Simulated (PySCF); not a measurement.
# ErF₄−: ligand-field states

Aim: compute the ligand-field states of ErF₄−.

Programs: PySCF 2.14.0, with routines of our own; each step states its level. All values are computed. Atoms count from 0.

## (1) The starting structure

5 atoms, charge -1, states of the metal's open shell are computed; geometry from: model geometry, bond lengths from ionic radii.

## (2) Ligand-field states: state-averaged CASSCF

The job: settings as JSON, then the geometry in Å.

```
{"job": {"kind": "lf", "basis": {"metal": "x2c-TZVPall", "ligand": "x2c-SVPall"}, "nevpt": false}, "charge": -1, "metal": "Er", "open_shell": "f11"}
Er     0.000000     0.000000     0.000000
F      1.195115     1.195115     1.195115
F     -1.195115    -1.195115     1.195115
F     -1.195115     1.195115    -1.195115
F      1.195115    -1.195115    -1.195115
```

Method: state-averaged CASSCF of the metal f shell, state-interaction spin-orbit coupling.

The run is started by

```bash
OMP_NUM_THREADS=1 python lf_run.py task.json out
```

The driver reads the jobs from task.json and runs them one after another.

Standard output:

```text
basis functions 160, electrons 105, active (11e, 7o)
stage 1: DIIS on the effective Fock matrix, level shift 0.30
cycle   1  E = -13437.0694748764  dE = -1.344e+04  max|g| = 8.239e+00
cycle   2  E = -13382.9570769358  dE =  5.411e+01  max|g| = 1.240e+01
cycle   3  E = -13137.1301522889  dE =  2.458e+02  max|g| = 2.414e+01
cycle   4  E = -13476.8174169475  dE = -3.397e+02  max|g| = 2.451e+00
cycle   5  E = -13480.0919393953  dE = -3.275e+00  max|g| = 4.804e-01
cycle   6  E = -13480.3859581688  dE = -2.940e-01  max|g| = 1.839e-01
cycle   7  E = -13480.3625145061  dE =  2.344e-02  max|g| = 1.371e-01
cycle   8  E = -13480.4584561260  dE = -9.594e-02  max|g| = 9.590e-02
cycle   9  E = -13480.3715986273  dE =  8.686e-02  max|g| = 1.755e-01
cycle  10  E = -13480.2608786628  dE =  1.107e-01  max|g| = 2.585e-01
cycle  11  E = -13480.1327857141  dE =  1.281e-01  max|g| = 3.499e-01
cycle  12  E = -13480.0515960005  dE =  8.119e-02  max|g| = 3.780e-01
cycle  13  E = -13479.8621746339  dE =  1.894e-01  max|g| = 4.561e-01
cycle  14  E = -13479.4654719728  dE =  3.967e-01  max|g| = 5.687e-01
cycle  15  E = -13478.5162102886  dE =  9.493e-01  max|g| = 8.885e-01
stage 2: quasi-Newton rotations from the point of smallest gradient
cycle  17  E = -13480.4587889757  dE = -3.328e-04  max|g| = 1.483e-01
cycle  18  E = -13480.4662075558  dE = -7.419e-03  max|g| = 8.594e-03
cycle  19  E = -13480.4662456504  dE = -3.809e-05  max|g| = 1.674e-03
cycle  20  E = -13480.4662499278  dE = -4.277e-06  max|g| = 4.460e-04
cycle  21  E = -13480.4662502030  dE = -2.752e-07  max|g| = 9.821e-05
cycle  22  E = -13480.4662502149  dE = -1.185e-08  max|g| = 4.258e-05
cycle  23  E = -13480.4662502174  dE = -2.503e-09  max|g| = 4.098e-06
converged average energy = -13480.4662502174

 mult deg   label        CASSCF/cm-1   NEVPT2/cm-1
   4   3   4T1                 0.0
   4   2   4E                  1.8
   4   3   4T1               218.5
   4   1   4A1               225.4
   4   3   4T2               235.7
   4   1   4A2               269.9
   2   3   2T2             17924.7
   2   2   2E              17930.2
   2   3   2T1             17974.9
   2   3   2T2             17976.2
   4   3   4T2             18175.8
   4   1   4A2             18249.3
   4   3   4T1             18255.9
   4   1   4A1             18500.2
   2   3   2T1             23785.7
   2   2   2E              23859.1
   2   3   2T2             23892.2
   2   1   2A2             23930.2
   2   3   2T2             26883.4
   2   3   2T1             26899.1
   2   1   2A1             27051.6
   2   3   2T1             27095.4
   2   2   2E              27119.6
   2   3   2T2             27160.7
   4   3   4T1             28371.3
   4   2   4E              28713.6
   4   3   4T2             28728.9
   4   1   4A2             28752.4
   2   3   2T1             32975.9
   2   2   2E              33037.7
   2   3   2T2             33094.2
   2   1   2A2             43662.1
   2   3   2T2             43698.2
   2   3   2T1             43739.6
   2   1   2A1             43872.2
   2   3   2T1             43907.8
   2   2   2E              43917.6
   2   2   2E              44671.1
   2   3   2T2             44679.1
   2   1   2A2             44716.4
   2   3   2T2             44743.3
   2   3   2T1             44755.1
   2   3   2T1             44768.8
   2   2   2E              44771.2
   4   3   4T1             46592.5
   4   2   4E              46910.8
   2   3   2T2             49998.1
   2   3   2T1             50011.8
   2   2   2E              50029.4
   2   3   2T2             50124.2
   2   2   2E              51294.0
   2   3   2T1             51364.3
   2   1   2A1             60558.8
   2   3   2T2             60585.2
   2   3   2T1             60606.4
   2   1   2A2             76992.8
   2   3   2T1             77047.7
   2   3   2T2             77062.0
   2   2   2E              77109.0
   2   1   2A1            110310.9

spin-orbit levels / cm-1
      0.00  x2  4E 0.50 4T1 0.33 4T1 0.15
     18.56  x4  4T1 0.44 4E 0.32 4A1 0.10
     35.61  x2  4T1 0.61 4T1 0.17 4T2 0.11
    188.91  x4  4T1 0.48 4T2 0.31 4A1 0.19
    208.08  x4  4T2 0.47 4A2 0.28 4T1 0.20
   6486.63  x4  4T1 0.52 4E 0.17 4A1 0.13
   6505.39  x2  4E 0.60 4T1 0.31 4T2 0.07
   6583.50  x2  4T2 0.55 4T1 0.27 4T1 0.17
   6609.58  x4  4T1 0.27 4A2 0.26 4T2 0.15
   6629.68  x2  4T2 0.57 4T1 0.36 4T1 0.04
  10486.85  x4  4T1 0.36 4E 0.24 4T1 0.14
  10527.86  x2  4T1 0.30 4E 0.27 4T2 0.23
  10560.75  x4  4T2 0.26 4A2 0.20 4T1 0.19
  10574.82  x2  4T1 0.42 4T2 0.38 2T2 0.11
  13185.68  x2  4T1 0.44 4E 0.32 2T2 0.18
  13309.16  x4  4T1 0.25 4T1 0.17 4T2 0.15
  13357.40  x4  4T2 0.30 4T1 0.20 4A2 0.14
  18911.90  x2  4T2 0.53 2A2 0.14 2T2 0.11
  18922.74  x4  4T2 0.33 4T1 0.31 2T2 0.14
  18988.58  x4  4T1 0.32 4A1 0.21 2T1 0.21
```

Wall time 33 s (1 thread of Arm Neoverse N1, shared host); peak memory 0.42 GiB.

Key values:

| quantity | value |
| --- | --- |
| spin-orbit constant ζ | 2388 cm⁻¹ |

Powder susceptibility:

| T (K) | χT (cm³ K/mol) | μ(eff) |
| --- | --- | --- |
| 2 | 4.499 | 6.00 |
| 5 | 6.211 | 7.05 |
| 10 | 8.353 | 8.17 |
| 20 | 9.880 | 8.89 |
| 30 | 10.286 | 9.07 |
| 50 | 10.595 | 9.21 |
| 75 | 10.815 | 9.30 |
| 100 | 10.966 | 9.37 |
| 150 | 11.143 | 9.44 |
| 200 | 11.231 | 9.48 |
| 250 | 11.280 | 9.50 |
| 300 | 11.309 | 9.51 |

## (3) Ligand-field states: state-averaged CASSCF (soc bare)

The job: settings as JSON, then the geometry in Å.

```
{"job": {"kind": "lf", "basis": {"metal": "x2c-TZVPall", "ligand": "x2c-SVPall"}, "nevpt": false, "soc": "bare"}, "charge": -1, "metal": "Er", "open_shell": "f11"}
Er     0.000000     0.000000     0.000000
F      1.195115     1.195115     1.195115
F     -1.195115    -1.195115     1.195115
F     -1.195115     1.195115    -1.195115
F      1.195115    -1.195115    -1.195115
```

Level: state-averaged CASSCF of the metal f shell, state-interaction spin-orbit coupling.

Standard output:

```text
basis functions 160, electrons 105, active (11e, 7o)
stage 1: DIIS on the effective Fock matrix, level shift 0.30
cycle   1  E = -13437.0694748764  dE = -1.344e+04  max|g| = 8.239e+00
cycle   2  E = -13382.9570769358  dE =  5.411e+01  max|g| = 1.240e+01
cycle   3  E = -13137.1301522889  dE =  2.458e+02  max|g| = 2.414e+01
cycle   4  E = -13476.8174169475  dE = -3.397e+02  max|g| = 2.451e+00
cycle   5  E = -13480.0919393953  dE = -3.275e+00  max|g| = 4.804e-01
cycle   6  E = -13480.3859581688  dE = -2.940e-01  max|g| = 1.839e-01
cycle   7  E = -13480.3625145061  dE =  2.344e-02  max|g| = 1.371e-01
cycle   8  E = -13480.4584561260  dE = -9.594e-02  max|g| = 9.590e-02
cycle   9  E = -13480.3715986273  dE =  8.686e-02  max|g| = 1.755e-01
cycle  10  E = -13480.2608786628  dE =  1.107e-01  max|g| = 2.585e-01
cycle  11  E = -13480.1327857141  dE =  1.281e-01  max|g| = 3.499e-01
cycle  12  E = -13480.0515960005  dE =  8.119e-02  max|g| = 3.780e-01
cycle  13  E = -13479.8621746339  dE =  1.894e-01  max|g| = 4.561e-01
cycle  14  E = -13479.4654719728  dE =  3.967e-01  max|g| = 5.687e-01
cycle  15  E = -13478.5162102886  dE =  9.493e-01  max|g| = 8.885e-01
stage 2: quasi-Newton rotations from the point of smallest gradient
cycle  17  E = -13480.4587889757  dE = -3.328e-04  max|g| = 1.483e-01
cycle  18  E = -13480.4662075558  dE = -7.419e-03  max|g| = 8.594e-03
cycle  19  E = -13480.4662456504  dE = -3.809e-05  max|g| = 1.674e-03
cycle  20  E = -13480.4662499278  dE = -4.277e-06  max|g| = 4.460e-04
cycle  21  E = -13480.4662502030  dE = -2.752e-07  max|g| = 9.821e-05
cycle  22  E = -13480.4662502149  dE = -1.185e-08  max|g| = 4.258e-05
cycle  23  E = -13480.4662502174  dE = -2.503e-09  max|g| = 4.098e-06
converged average energy = -13480.4662502174

 mult deg   label        CASSCF/cm-1   NEVPT2/cm-1
   4   3   4T1                 0.0
   4   2   4E                  1.8
   4   3   4T1               218.5
   4   1   4A1               225.4
   4   3   4T2               235.7
   4   1   4A2               269.9
   2   3   2T2             17924.7
   2   2   2E              17930.2
   2   3   2T1             17974.9
   2   3   2T2             17976.2
   4   3   4T2             18175.8
   4   1   4A2             18249.3
   4   3   4T1             18255.9
   4   1   4A1             18500.2
   2   3   2T1             23785.7
   2   2   2E              23859.1
   2   3   2T2             23892.2
   2   1   2A2             23930.2
   2   3   2T2             26883.4
   2   3   2T1             26899.1
   2   1   2A1             27051.6
   2   3   2T1             27095.4
   2   2   2E              27119.6
   2   3   2T2             27160.7
   4   3   4T1             28371.3
   4   2   4E              28713.6
   4   3   4T2             28728.9
   4   1   4A2             28752.4
   2   3   2T1             32975.9
   2   2   2E              33037.7
   2   3   2T2             33094.2
   2   1   2A2             43662.1
   2   3   2T2             43698.2
   2   3   2T1             43739.6
   2   1   2A1             43872.2
   2   3   2T1             43907.8
   2   2   2E              43917.6
   2   2   2E              44671.1
   2   3   2T2             44679.1
   2   1   2A2             44716.4
   2   3   2T2             44743.3
   2   3   2T1             44755.1
   2   3   2T1             44768.8
   2   2   2E              44771.2
   4   3   4T1             46592.5
   4   2   4E              46910.8
   2   3   2T2             49998.1
   2   3   2T1             50011.8
   2   2   2E              50029.4
   2   3   2T2             50124.2
   2   2   2E              51294.0
   2   3   2T1             51364.3
   2   1   2A1             60558.8
   2   3   2T2             60585.2
   2   3   2T1             60606.4
   2   1   2A2             76992.8
   2   3   2T1             77047.7
   2   3   2T2             77062.0
   2   2   2E              77109.0
   2   1   2A1            110310.9

spin-orbit levels / cm-1
      0.00  x2  4E 0.48 4T1 0.31 4T1 0.15
     19.82  x4  4T1 0.42 4E 0.30 4A1 0.10
     43.00  x2  4T1 0.59 4T1 0.17 4T2 0.10
    188.00  x4  4T1 0.46 4T2 0.30 4A1 0.18
    210.38  x4  4T2 0.46 4A2 0.28 4T1 0.20
  12623.09  x4  4T1 0.51 4E 0.17 4A1 0.13
  12641.64  x2  4E 0.59 4T1 0.31 4T2 0.07
  12718.22  x2  4T2 0.55 4T1 0.27 4T1 0.16
  12744.84  x4  4T1 0.26 4A2 0.25 4T2 0.15
  12764.35  x2  4T2 0.56 4T1 0.35 4T1 0.04
  15859.70  x2  4T2 0.25 2T2 0.23 2A2 0.18
  15919.11  x4  2T1 0.17 2T2 0.15 4T1 0.13
  15952.95  x4  2E 0.16 4T1 0.15 2T1 0.12
  15987.68  x2  2T2 0.40 4T1 0.22 4T2 0.21
  16005.88  x4  2E 0.22 4T2 0.18 2T2 0.16
  16039.39  x2  2T1 0.40 4T1 0.17 4E 0.15
  16048.33  x4  2T2 0.34 4T1 0.23 4E 0.12
  24221.77  x2  4T2 0.29 4T1 0.27 4E 0.19
  24230.29  x4  4T1 0.16 4T2 0.15 4T1 0.14
  24296.08  x4  4T2 0.18 4A1 0.12 4T1 0.11
```

Wall time 22 s (1 thread of Arm Neoverse N1, shared host); peak memory 0.43 GiB.

Key values:

| quantity | value |
| --- | --- |
| spin-orbit constant ζ | 4447 cm⁻¹ |

Powder susceptibility:

| T (K) | χT (cm³ K/mol) | μ(eff) |
| --- | --- | --- |
| 2 | 4.394 | 5.93 |
| 20 | 9.705 | 8.81 |
| 100 | 10.883 | 9.33 |
| 300 | 11.213 | 9.47 |

## (4) Ligand-field states: state-averaged CASSCF (basis x2c-TZVPPall on the metal, x2c-SVPall on the rest)

The job: settings as JSON, then the geometry in Å.

```
{"job": {"kind": "lf", "basis": {"metal": "x2c-TZVPPall", "ligand": "x2c-SVPall"}, "nevpt": false}, "charge": -1, "metal": "Er", "open_shell": "f11"}
Er     0.000000     0.000000     0.000000
F      1.195115     1.195115     1.195115
F     -1.195115    -1.195115     1.195115
F     -1.195115     1.195115    -1.195115
F      1.195115    -1.195115    -1.195115
```

With the program's defaults for keys left out, this is: state-averaged CASSCF of the metal f shell, state-interaction spin-orbit coupling.

Standard output:

```text
basis functions 169, electrons 105, active (11e, 7o)
stage 1: DIIS on the effective Fock matrix, level shift 0.30
cycle   1  E = -13437.0719996952  dE = -1.344e+04  max|g| = 8.238e+00
cycle   2  E = -13382.9701012139  dE =  5.410e+01  max|g| = 1.395e+01
cycle   3  E = -13137.1366649311  dE =  2.458e+02  max|g| = 2.327e+01
cycle   4  E = -13476.8170839859  dE = -3.397e+02  max|g| = 2.453e+00
cycle   5  E = -13480.0917849592  dE = -3.275e+00  max|g| = 4.806e-01
cycle   6  E = -13480.3859291952  dE = -2.941e-01  max|g| = 2.384e-01
cycle   7  E = -13480.3624714846  dE =  2.346e-02  max|g| = 1.388e-01
cycle   8  E = -13480.4584657218  dE = -9.599e-02  max|g| = 9.556e-02
cycle   9  E = -13480.3718691130  dE =  8.660e-02  max|g| = 1.623e-01
cycle  10  E = -13480.2621617547  dE =  1.097e-01  max|g| = 2.805e-01
cycle  11  E = -13480.1354039740  dE =  1.268e-01  max|g| = 3.360e-01
cycle  12  E = -13480.0479284785  dE =  8.748e-02  max|g| = 3.895e-01
cycle  13  E = -13479.8592257189  dE =  1.887e-01  max|g| = 4.573e-01
cycle  14  E = -13479.4913264572  dE =  3.679e-01  max|g| = 5.625e-01
cycle  15  E = -13478.6837427239  dE =  8.076e-01  max|g| = 8.072e-01
stage 2: quasi-Newton rotations from the point of smallest gradient
cycle  17  E = -13480.4587945971  dE = -3.289e-04  max|g| = 1.412e-01
cycle  18  E = -13480.4662248664  dE = -7.430e-03  max|g| = 9.383e-03
cycle  19  E = -13480.4662630235  dE = -3.816e-05  max|g| = 1.686e-03
cycle  20  E = -13480.4662673088  dE = -4.285e-06  max|g| = 4.568e-04
cycle  21  E = -13480.4662675837  dE = -2.749e-07  max|g| = 9.570e-05
cycle  22  E = -13480.4662675953  dE = -1.164e-08  max|g| = 4.173e-05
cycle  23  E = -13480.4662675977  dE = -2.394e-09  max|g| = 4.818e-06
converged average energy = -13480.4662675977

 mult deg   label        CASSCF/cm-1   NEVPT2/cm-1
   4   3   4T1                 0.0
   4   2   4E                  2.3
   4   3   4T1               220.1
   4   1   4A1               228.0
   4   3   4T2               236.8
   4   1   4A2               271.1
   2   3   2T2             17925.6
   2   2   2E              17931.2
   2   3   2T1             17975.9
   2   3   2T2             17977.0
   4   3   4T2             18176.9
   4   1   4A2             18250.3
   4   3   4T1             18256.5
   4   1   4A1             18501.7
   2   3   2T1             23786.7
   2   2   2E              23860.0
   2   3   2T2             23893.2
   2   1   2A2             23931.1
   2   3   2T2             26884.3
   2   3   2T1             26899.9
   2   1   2A1             27052.7
   2   3   2T1             27096.4
   2   2   2E              27120.6
   2   3   2T2             27161.7
   4   3   4T1             28371.9
   4   2   4E              28715.3
   4   3   4T2             28729.9
   4   1   4A2             28752.4
   2   3   2T1             32976.9
   2   2   2E              33038.6
   2   3   2T2             33095.1
   2   1   2A2             43662.7
   2   3   2T2             43698.9
   2   3   2T1             43740.5
   2   1   2A1             43872.8
   2   3   2T1             43908.8
   2   2   2E              43918.7
   2   2   2E              44671.7
   2   3   2T2             44679.8
   2   1   2A2             44717.5
   2   3   2T2             44744.3
   2   3   2T1             44756.2
   2   3   2T1             44769.7
   2   2   2E              44772.1
   4   3   4T1             46593.4
   4   2   4E              46911.8
   2   3   2T2             49998.9
   2   3   2T1             50012.2
   2   2   2E              50030.4
   2   3   2T2             50125.4
   2   2   2E              51294.9
   2   3   2T1             51365.2
   2   1   2A1             60559.3
   2   3   2T2             60586.0
   2   3   2T1             60607.5
   2   1   2A2             76993.2
   2   3   2T1             77048.4
   2   3   2T2             77062.8
   2   2   2E              77110.1
   2   1   2A1            110312.0

spin-orbit levels / cm-1
      0.00  x2  4E 0.50 4T1 0.32 4T1 0.15
     18.47  x4  4T1 0.44 4E 0.32 4A1 0.10
     34.82  x2  4T1 0.61 4T1 0.17 4T2 0.11
    189.64  x4  4T1 0.48 4T2 0.30 4A1 0.19
    208.46  x4  4T2 0.47 4A2 0.28 4T1 0.20
   6486.66  x4  4T1 0.52 4E 0.17 4A1 0.13
   6505.36  x2  4E 0.60 4T1 0.31 4T2 0.08
   6583.85  x2  4T2 0.55 4T1 0.27 4T1 0.18
   6609.83  x4  4T1 0.26 4A2 0.26 4T2 0.15
   6629.89  x2  4T2 0.57 4T1 0.36 4T1 0.04
  10486.87  x4  4T1 0.36 4E 0.24 4T1 0.14
  10528.20  x2  4T1 0.30 4E 0.27 4T2 0.23
  10560.94  x4  4T2 0.26 4A2 0.20 4T1 0.19
  10575.01  x2  4T1 0.42 4T2 0.38 2T2 0.11
  13185.12  x2  4T1 0.44 4E 0.32 2T2 0.18
  13309.44  x4  4T1 0.25 4T1 0.17 4T2 0.15
  13357.80  x4  4T2 0.30 4T1 0.20 4A2 0.14
  18912.10  x2  4T2 0.53 2A2 0.14 2T2 0.11
  18922.81  x4  4T2 0.33 4T1 0.31 2T2 0.14
  18988.74  x4  4T1 0.32 4A1 0.21 2T1 0.21
```

It took 37 s on 1 thread of Arm Neoverse N1, shared host; peak memory 0.44 GiB.

In short:

| quantity | value |
| --- | --- |
| spin-orbit constant ζ | 2388 cm⁻¹ |

Powder susceptibility:

| T (K) | χT (cm³ K/mol) | μ(eff) |
| --- | --- | --- |
| 2 | 4.504 | 6.00 |
| 20 | 9.885 | 8.89 |
| 100 | 10.963 | 9.36 |
| 300 | 11.308 | 9.51 |

## (5) Ligand field across the series

From the CASSCF states (cm⁻¹; the spread is that of the fitted one-electron ligand-field levels):

| step | setting | ground state | next state | orbital spread | ζ | μ(eff), 300 K |
| --- | --- | --- | --- | --- | --- | --- |
| 2 | as given | 4T1 | 4E at 2 | 556 | 2388 | 9.51 |
| 3 | soc bare | 4T1 | 4E at 2 | 556 | 4447 | 9.47 |
| 4 | basis x2c-TZVPPall on the metal, x2c-SVPall on the rest | 4T1 | 4E at 2 | 557 | 2388 | 9.51 |

## (6) What came out

| quantity | value |
| --- | --- |
| spin-orbit constant ζ (step 2, state-averaged CASSCF) | 2388 cm⁻¹ |
| ground multiplicity, μ(eff) at 300 K (step 2, 4 donors at 2.07 Å) | 4, 9.51 μB |
| ground multiplicity, μ(eff) at 300 K (step 3, 4 donors at 2.07 Å) | 4, 9.47 μB |
| ground multiplicity, μ(eff) at 300 K (step 4, 4 donors at 2.07 Å) | 4, 9.51 μB |

**Reading.** In step 2, χT goes from 4.50 at 2 K to 11.31 cm³ K/mol at 300 K, as higher levels fill or mix in. The bare spin-orbit operator lacks the screening by other electrons, so its ζ comes out too large.
